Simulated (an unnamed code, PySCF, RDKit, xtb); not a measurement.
**C3H4ClFNa+: a search for the lowest isomer**

Only the formula C3H4ClFNa+ is given (charge +1). Aim: find the structure of lowest free energy at 298.15 K, then its properties.

Plan: many cheap relaxations first (GFN2-xTB), then density-functional screening, relaxation at BLYP-D3(BJ)/def2-SVP, vibrations and a final energy. The numbers are computed, not measured.

7 further runs of the same task are left out: 7 set aside as unsound or not needed.

## (1) Candidates

A program enumerates the bonding patterns with one Lewis structure each (two rings at most, one unusual centre or charged pair), with their diastereomers. O–O, O–halogen and N–halogen bonds and N–N–N chains are not drawn. That gives 38 candidates.

c002 [CH2+][C@@H]([Na])[C@H](F)Cl; c059 C[C@](F)(Cl)[CH+][Na]; c079 C[C@H](F)[C+]([Na])Cl; c085 F[CH+]C[C@H]([Na])Cl; c137 [CH2+]C[C@](F)([Na])Cl; c148 C[CH+][C@](F)([Na])Cl; c207 [CH2+][C@@H](Cl)[C@H](F)[Na]; c226 [CH2+][C@]([Na])(Cl)CF; c254 F[CH+][C@H](Cl)[CH2][Na]; c294 F[C@H]([CH+]Cl)[CH2][Na]; c323 [CH2+][C@H](Cl)[C@H](F)[Na]; c330 F[C@H]([CH+][Na])CCl; c334 F[C@H]([Na])C[CH+]Cl; c518 C[C@H]([Na])[C+](F)Cl; c558 [CH2+][C@H](F)[C@H]([Na])Cl; c565 F[C+]([Na])CCCl; c566 C[C@H](Cl)[C+](F)[Na]; c570 F[C@H](Cl)C[CH+][Na]; c594 FC[CH+][C@H]([Na])Cl; c598 FC[C+](Cl)[CH2][Na]; c604 C[C@]([Na])(Cl)[CH+]F; c689 FCC[C+]([Na])Cl; c714 C[C@](F)([Na])[CH+]Cl; c750 FC[C@H](Cl)[CH+][Na]; c757 F[C@H]([Na])[CH+]CCl; c771 F[C+]([CH2][Na])CCl; c781 FC[C@H]([Na])[CH+]Cl; c789 [CH2+][C@H]([Na])[C@H](F)Cl; c808 F[CH+][C@H]([Na])CCl; c813 C[C+](F)[C@H]([Na])Cl; c816 [CH2+][C@](F)(Cl)[CH2][Na]; c874 [CH2+][C@](F)([Na])CCl; c884 F[C+](Cl)C[CH2][Na]; c892 [CH2+][C@@H](F)[C@H]([Na])Cl; c925 C[C+]([Na])[C@H](F)Cl; c933 FC[C+]([Na])CCl; c965 F[C@H](Cl)[CH+][CH2][Na]; c997 C[C+](Cl)[C@H](F)[Na].

Candidates are built by distance geometry, with a force field where one applies, in up to four conformers (letters a to d). 6 starts with atoms placed at random are added, to find patterns that the rules miss.

## (2) First filter: tight binding

All 118 starts are relaxed the same way. One of them, c689a (enumerated, embedded by distance geometry and UFF), in full:

start.xyz reads:

```xyz
10
c689a
C     -2.000271     0.345254    -2.474070
C     -1.942917     1.126521    -1.215274
C     -0.633944     0.901842    -0.521678
Cl     0.483623     2.226658    -0.202793
F     -3.265612     0.523056    -3.096476
Na    -0.117300    -1.137975     0.172482
H     -1.904519    -0.795162    -2.222976
H     -1.161437     0.617245    -3.156743
H     -2.071060     2.196510    -1.450234
H     -2.781151     0.864281    -0.508292
```

Command:

```sh
$ xtb start.xyz --gfn 2 --opt --chrg 1
```

The program printed, shortened:

```text
* xtb version 6.7.1
[...]
          :  # basis functions                  34          :
[...]
          :  # electrons                        30          :
[...]
          :  Hamiltonian                  GFN2-xTB          :
[...]
          :  net charge                          1          :
          :  unpaired electrons                  0          :
[...]
   *** convergence criteria satisfied after 16 iterations ***
[...]
   *** GEOMETRY OPTIMIZATION CONVERGED AFTER 52 ITERATIONS ***
[...]
   *** convergence criteria satisfied after 3 iterations ***
[...]
         ::                     SUMMARY                     ::
         :::::::::::::::::::::::::::::::::::::::::::::::::::::
         :: total energy             -17.513104063256 Eh    ::
         :: gradient norm              0.000268325087 Eh/a0 ::
         :: HOMO-LUMO gap              1.749756595784 eV    ::
         ::.................................................::
         :: SCC energy               -17.631235443217 Eh    ::
         :: -> isotropic ES            0.135647642599 Eh    ::
         :: -> anisotropic ES         -0.010799102189 Eh    ::
         :: -> anisotropic XC          0.001077070044 Eh    ::
         :: -> dispersion             -0.005062176704 Eh    ::
         :: repulsion energy           0.118131379961 Eh    ::
         :: add. restraining           0.000000000000 Eh    ::
         :: total charge               1.000000000000 e     ::
         :::::::::::::::::::::::::::::::::::::::::::::::::::::
[...]
        15        2.0000           -0.5462013             -14.8629 (HOMO)
        16                         -0.4818989             -13.1131 (LUMO)
[...]
          | TOTAL ENERGY              -17.513104063256 Eh   |
          | GRADIENT NORM               0.000268325087 Eh/α |
          | HOMO-LUMO GAP               1.749756595784 eV   |
           -------------------------------------------------
[...]
```

## (3) Distinct minima at GFN2-xTB

117 of the 118 relaxations converged; 52 ended on a minimum already found. 65 distinct structures remain, the lowest 22 here:

```csv
label,start,SMILES after,spin,energy (kcal/mol),note
c813c,drawn,[CH3][C]1[CH][Cl][Na][F]1 ‡,singlet,0.0,bonds changed
c604c,drawn,[CH3][C]1[CH][F][Na][Cl]1 ‡,singlet,0.5,bonds changed
c594b,drawn,[CH]1[CH][Cl][Na][F][CH2]1 ‡,singlet,2.3,bonds changed
c334b,drawn,[CH2]1[CH]2[F][Na][Cl][CH]12 ‡,singlet,3.2,bonds changed
c226a,drawn,[CH2][C]1[CH2][F][Na][Cl]1 ‡,singlet,4.3,bonds changed
c148a,drawn,[CH3][CH][C]1[F][Na][Cl]1 ‡,singlet,4.3,bonds changed
c148c,drawn,[CH3][CH][C]1[F][Na][Cl]1 ‡,singlet,4.8,bonds changed
c757b,drawn,[CH]1[CH][F][Na][Cl][CH2]1 ‡,singlet,5.1,bonds changed
c874a,drawn,[CH2][C]1[CH2][Cl][Na][F]1 ‡,singlet,5.7,bonds changed
c816a,drawn,[CH2]1[CH2][C]12[F][Na][Cl]2 ‡,singlet,6.4,bonds changed
c002b,drawn,[CH2][CH][CH]1[F][Na][Cl]1 ‡,singlet,11.8,bonds changed
c789c,drawn,[CH2][CH][CH]1[F][Na][Cl]1 ‡,singlet,11.9,bonds changed
c002c,drawn,[CH2][CH][CH]1[F][Na][Cl]1 ‡,singlet,11.9,bonds changed
c813a,drawn,[CH3][C]([CH][Cl])[F][Na] ‡,singlet,12.6,bonds changed
c604b,drawn,[CH3][C]([CH][F])[Cl][Na] ‡,singlet,12.8,bonds changed
c789b,drawn,[CH2][CH][CH]1[F][Na][Cl]1 ‡,singlet,12.8,bonds changed
c997b,drawn,[CH3][C]([Cl])[CH][F][Na] ‡,singlet,13.0,bonds changed
c207b,drawn,[F][CH][CH][CH2][Cl][Na] ‡,singlet,13.0,bonds changed
c808b,drawn,[F][CH][CH][CH2][Cl][Na] ‡,singlet,13.0,bonds changed
c714b,drawn,[CH3][C]([F])[CH][Cl][Na] ‡,singlet,13.3,bonds changed
c714a,drawn,[CH3][C]([F])[CH][Cl][Na] ‡,singlet,13.4,bonds changed
c781a,drawn,[Cl][CH][CH]1[CH2][F][Na]1 ‡,singlet,13.6,bonds changed
```

‡ marks the bonded skeleton alone, with all bonds drawn single: no Lewis structure was assigned that passes a check against the bond lengths.

## (4) Screening with a density functional

A choice of the minima (the low ones first, few conformers of a pattern, up to a cap) and the lowest that fell apart get a single point at r2SCAN-D4/def2-SVP on the tight-binding geometry, and one at HF/STO-3G for comparison. The lowest singlets are also tried as triplets at the same geometry (label ending in t). Within 25 kcal/mol but not screened, among others: c002c, c789b, c808b, c714b, c714a, c781a, c997a, c594c, c892b, c254a and 5 more. The first, c813c:

input.yaml reads:

```yaml
crystal:
  periodic: [false, false, false]
  atoms:
    - {symbol: C, position_ang: [-0.101303, -0.344324, -1.649996]}
    - {symbol: C, position_ang: [-0.687520, -0.794905, -0.374780]}
    - {symbol: C, position_ang: [-0.699350, -0.212189, 0.811602]}
    - {symbol: Cl, position_ang: [-1.448668, -0.932787, 2.167373]}
    - {symbol: F, position_ang: [-1.321059, -2.032606, -0.463823]}
    - {symbol: Na, position_ang: [-2.269796, -3.086241, 0.981541]}
    - {symbol: H, position_ang: [-0.877730, -0.273820, -2.411960]}
    - {symbol: H, position_ang: [0.635022, -1.069284, -1.997502]}
    - {symbol: H, position_ang: [0.375238, 0.622658, -1.533461]}
    - {symbol: H, position_ang: [-0.240542, 0.746342, 1.000720]}
basis:
  gaussian:
    orbitals: def2-SVP
total_charge: 1
hamiltonian:
  xc: {name: r2SCAN}
  dispersion: d4
scf:
  lower_state_search: "off"
```

Command:

```sh
$ dft run input.yaml --threads 2 --pin off --max-ram 4350MiB --events-out events.jsonl --progress --plain --runs-dir runs
```

The program printed, shortened:

```text
Warning: RAYON_NUM_THREADS=2 ignored (pool sized by the plan → 2); use --threads N
Functional definition: r2SCAN
  name "r2SCAN"
[...]
1224 factors; their error is unknown
[...]
mean field -22812.12227806 eV, -838.3300311067 hartree, gradient 7.9e-6 eV, S^2 0.000000; 0 other end points of the search recorded, 0 dependent functions left out
reference -22812.12229882 eV, -838.3300318697 hartree; 29, 29 occupied and 80, 80 virtual orbitals, 1224 factors
Total energy: -22812.17210670 eV, -838.3318622755 hartree
Checks for a lower state left out: stability, starts, cluster_reference, orbital_swaps, neighbouring_geometries, increment
```

It took 2.8 s on 2 threads of Arm Neoverse V1, shared host.

Relative energies in kcal/mol, each column from its lowest structure that stays in one piece:

```csv
label,SMILES,spin,GFN2-xTB,HF/STO-3G,r2SCAN-D4/def2-SVP
c813c,[CH3][C]1[CH][Cl][Na][F]1 ‡,singlet,0.0,0.0,0.0
c604c,[CH3][C]1[CH][F][Na][Cl]1 ‡,singlet,0.5,0.3,2.1
c874a,[CH2][C]1[CH2][Cl][Na][F]1 ‡,singlet,5.7,0.5,2.4
c226a,[CH2][C]1[CH2][F][Na][Cl]1 ‡,singlet,4.3,4.5,3.6
c594b,[CH]1[CH][Cl][Na][F][CH2]1 ‡,singlet,2.3,6.6,5.0
c757b,[CH]1[CH][F][Na][Cl][CH2]1 ‡,singlet,5.1,1.8,5.9
c002b,[CH2][CH][CH]1[F][Na][Cl]1 ‡,singlet,11.8,10.4,7.4
c148a,[CH3][CH][C]1[F][Na][Cl]1 ‡,singlet,4.3,6.0,7.6
c148c,[CH3][CH][C]1[F][Na][Cl]1 ‡,singlet,4.8,6.2,7.9
c789c,[CH2][CH][CH]1[F][Na][Cl]1 ‡,singlet,11.9,12.5,8.8
c813a,[CH3][C]([CH][Cl])[F][Na] ‡,singlet,12.6,16.8,9.1
c207b,[F][CH][CH][CH2][Cl][Na] ‡,singlet,13.0,22.2,10.0
c334b,[CH2]1[CH]2[F][Na][Cl][CH]12 ‡,singlet,3.2,2.8,11.3
c816a,[CH2]1[CH2][C]12[F][Na][Cl]2 ‡,singlet,6.4,5.0,11.8
c997b,[CH3][C]([Cl])[CH][F][Na] ‡,singlet,13.0,18.3,11.9
c604b,[CH3][C]([CH][F])[Cl][Na] ‡,singlet,12.8,22.2,14.5
c707,[Cl][C]1[CH][CH]1.[F][Na].[H][H] ‡,singlet,91.6,206.7,90.9
c813ct,[CH3][C]1[CH][Cl][Na][F]1 ‡,triplet,–,–,96.2
c604ct,[CH3][C]1[CH][F][Na][Cl]1 ‡,triplet,–,–,98.0
c874at,[CH2][C]1[CH2][Cl][Na][F]1 ‡,triplet,–,–,99.8
```

‡ marks the bonded skeleton alone, with all bonds drawn single: no Lewis structure was assigned that passes a check against the bond lengths.

## (5) Patterns that tight binding lost

Some ordinary bonding patterns rearranged or fell apart under GFN2-xTB. Their starts are relaxed at r2SCAN-D4/def2-SVP instead (label ending in r). The first, c002ar:

input.yaml reads:

```yaml
crystal:
  periodic: [false, false, false]
  atoms:
    - {symbol: C, position_ang: [-0.598250, -1.043297, 0.610750]}
    - {symbol: C, position_ang: [-0.198917, -0.154770, -0.543617]}
    - {symbol: C, position_ang: [1.274448, 0.142700, -0.559350]}
    - {symbol: Cl, position_ang: [1.644218, 1.151005, -1.942011]}
    - {symbol: F, position_ang: [1.611993, 0.827368, 0.572693]}
    - {symbol: Na, position_ang: [-1.370236, 1.764041, -0.428760]}
    - {symbol: H, position_ang: [-1.295611, -0.682720, 1.347601]}
    - {symbol: H, position_ang: [-0.179350, -2.033835, 0.774489]}
    - {symbol: H, position_ang: [-0.512200, -0.732926, -1.475469]}
    - {symbol: H, position_ang: [1.906090, -0.825200, -0.624483]}
basis:
  gaussian: {orbitals: def2-SVP}
total_charge: 1
hamiltonian: {xc: {name: r2SCAN}, dispersion: d4}
scf: {lower_state_search: off}
relax: {f_tol: 0.01}
```

Command:

```sh
$ dft run input.yaml --threads 2 --pin off --max-ram 4350MiB --events-out events.jsonl --progress --plain --runs-dir runs
```

The program printed, shortened:

```text
Warning: RAYON_NUM_THREADS=2 ignored (pool sized by the plan → 2); use --threads N
[...]
[... 2 set-up lines as earlier in the session ...]
[...]
1224 factors; their error is unknown
[...]
mean field -22807.44031254 eV, -838.1579720474 hartree, gradient 2.1e-6 eV, S^2 0.000000; 0 other end points of the search recorded, 0 dependent functions left out
[...]
reference -22807.44033141 eV, -838.1579727412 hartree; 29, 29 occupied and 80, 80 virtual orbitals, 1224 factors
[...]
Atom 6 at    -1.545893    -1.982491     0.550832 Å, force    -0.000558     0.000009     0.000733 eV/Å
Atom 7 at    -0.571136    -0.688483     1.482263 Å, force     0.000455     0.001068     0.000164 eV/Å
Atom 8 at    -0.273181    -1.498517    -1.508077 Å, force    -0.000032    -0.000384    -0.000410 eV/Å
Atom 9 at     1.988346    -0.357163    -0.932384 Å, force     0.000654    -0.000195     0.000415 eV/Å
Dipole moment:     0.117240     1.200222     0.662574 e Å
Checks for a lower state left out: stability, starts, cluster_reference, orbital_swaps, neighbouring_geometries, increment
```

It took 99 s on 2 threads of Arm Neoverse V1, shared host.

Energies at r2SCAN-D4/def2-SVP after that relaxation, from the lowest structure of the screen (which was not relaxed at this level):

| label | SMILES | spin | energy (kcal/mol) |
| --- | --- | --- | --- |
| c002ar | [CH2][CH][CH]1[F][Na][Cl]1 ‡ | singlet | 3.6 |
| c059ar | [CH3][C]([F])[CH]1[Na][Cl]1 ‡ | singlet | 9.0 |
| c079ar | [CH3][CH]1[F][Na][C]1[Cl] ‡ | singlet | 52.8 |
| c137ar | [CH3][CH][C]1[F][Na][Cl]1 ‡ | singlet | 4.3 |

‡ marks the bonded skeleton alone, with all bonds drawn single: no Lewis structure was assigned that passes a check against the bond lengths.

## (6) Relaxing the best candidates

6 candidates are relaxed at BLYP-D3(BJ)/def2-SVP (chosen among the lowest in one piece). The first, c813c:

input.yaml reads:

```yaml
crystal:
  periodic: [false, false, false]
  atoms:
    - {symbol: C, position_ang: [-0.101303, -0.344324, -1.649996]}
    - {symbol: C, position_ang: [-0.687520, -0.794905, -0.374780]}
    - {symbol: C, position_ang: [-0.699350, -0.212189, 0.811602]}
    - {symbol: Cl, position_ang: [-1.448668, -0.932787, 2.167373]}
    - {symbol: F, position_ang: [-1.321059, -2.032606, -0.463823]}
    - {symbol: Na, position_ang: [-2.269796, -3.086241, 0.981541]}
    - {symbol: H, position_ang: [-0.877730, -0.273820, -2.411960]}
    - {symbol: H, position_ang: [0.635022, -1.069284, -1.997502]}
    - {symbol: H, position_ang: [0.375238, 0.622658, -1.533461]}
    - {symbol: H, position_ang: [-0.240542, 0.746342, 1.000720]}
basis:
  gaussian:
    orbitals: def2-SVP
total_charge: 1
hamiltonian:
  xc: {name: BLYP}
  dispersion: d3bj
scf:
  lower_state_search: off
relax:
  f_tol: 0.003
```

Command:

```sh
$ dft run input.yaml --threads 2 --pin off --max-ram 4350MiB --events-out events.jsonl --progress --plain --runs-dir runs
```

The program printed, shortened:

```text
Warning: RAYON_NUM_THREADS=2 ignored (pool sized by the plan → 2); use --threads N
[...]
Functional definition: BLYP
  name "BLYP"
[...]
1224 factors; their error is unknown
[...]
mean field -22814.70072353 eV, -838.4247872300 hartree, gradient 3.7e-6 eV, S^2 0.000000; 0 other end points of the search recorded, 0 dependent functions left out
[...]
reference -22814.70110975 eV, -838.4248014237 hartree; 29, 29 occupied and 80, 80 virtual orbitals, 1224 factors
[...]
Atom 6 at    -0.873658    -0.243399    -2.452073 Å, force     0.000062     0.000374     0.000068 eV/Å
Atom 7 at     0.669648    -1.058832    -2.031560 Å, force    -0.000643     0.000173     0.000029 eV/Å
Atom 8 at     0.394130     0.650841    -1.537764 Å, force    -0.000139    -0.000271     0.000106 eV/Å
Atom 9 at    -0.224627     0.777617     0.995899 Å, force     0.000318    -0.000121    -0.000928 eV/Å
Dipole moment:    -0.557820    -1.047814     0.009980 e Å
Checks for a lower state left out: stability, starts, cluster_reference, orbital_swaps, neighbouring_geometries, increment
```

Wall time 19 s (2 threads of Arm Neoverse V1, shared host).

Energy change by step (eV): 0.0000, -0.1416, -0.1935, -0.1398, -0.1981, -0.1988, -0.1988, -0.1988, -0.1989, -0.1989.

After the run. Bond lengths: C1–C2 1.487 Å, C2–C3 1.343 Å, C3–Cl4 1.767 Å, C2–F5 1.404 Å, Cl4–Na6 2.769 Å, F5–Na6 2.218 Å, C1–H7 1.110 Å, C1–H8 1.110 Å, C1–H9 1.105 Å, C3–H10 1.096 Å. Some angles: C1–C2–C3 129.5°, C1–C2–F5 113.0°, C3–C2–F5 117.5°, C2–C3–Cl4 123.3°, C3–Cl4–Na6 97.5°, C2–F5–Na6 129.5°, Cl4–Na6–F5 72.2°, C2–C1–H7 110.5°, C2–C1–H8 110.5°, C2–C1–H9 110.3°.

(Continued in part 2 of 3.)
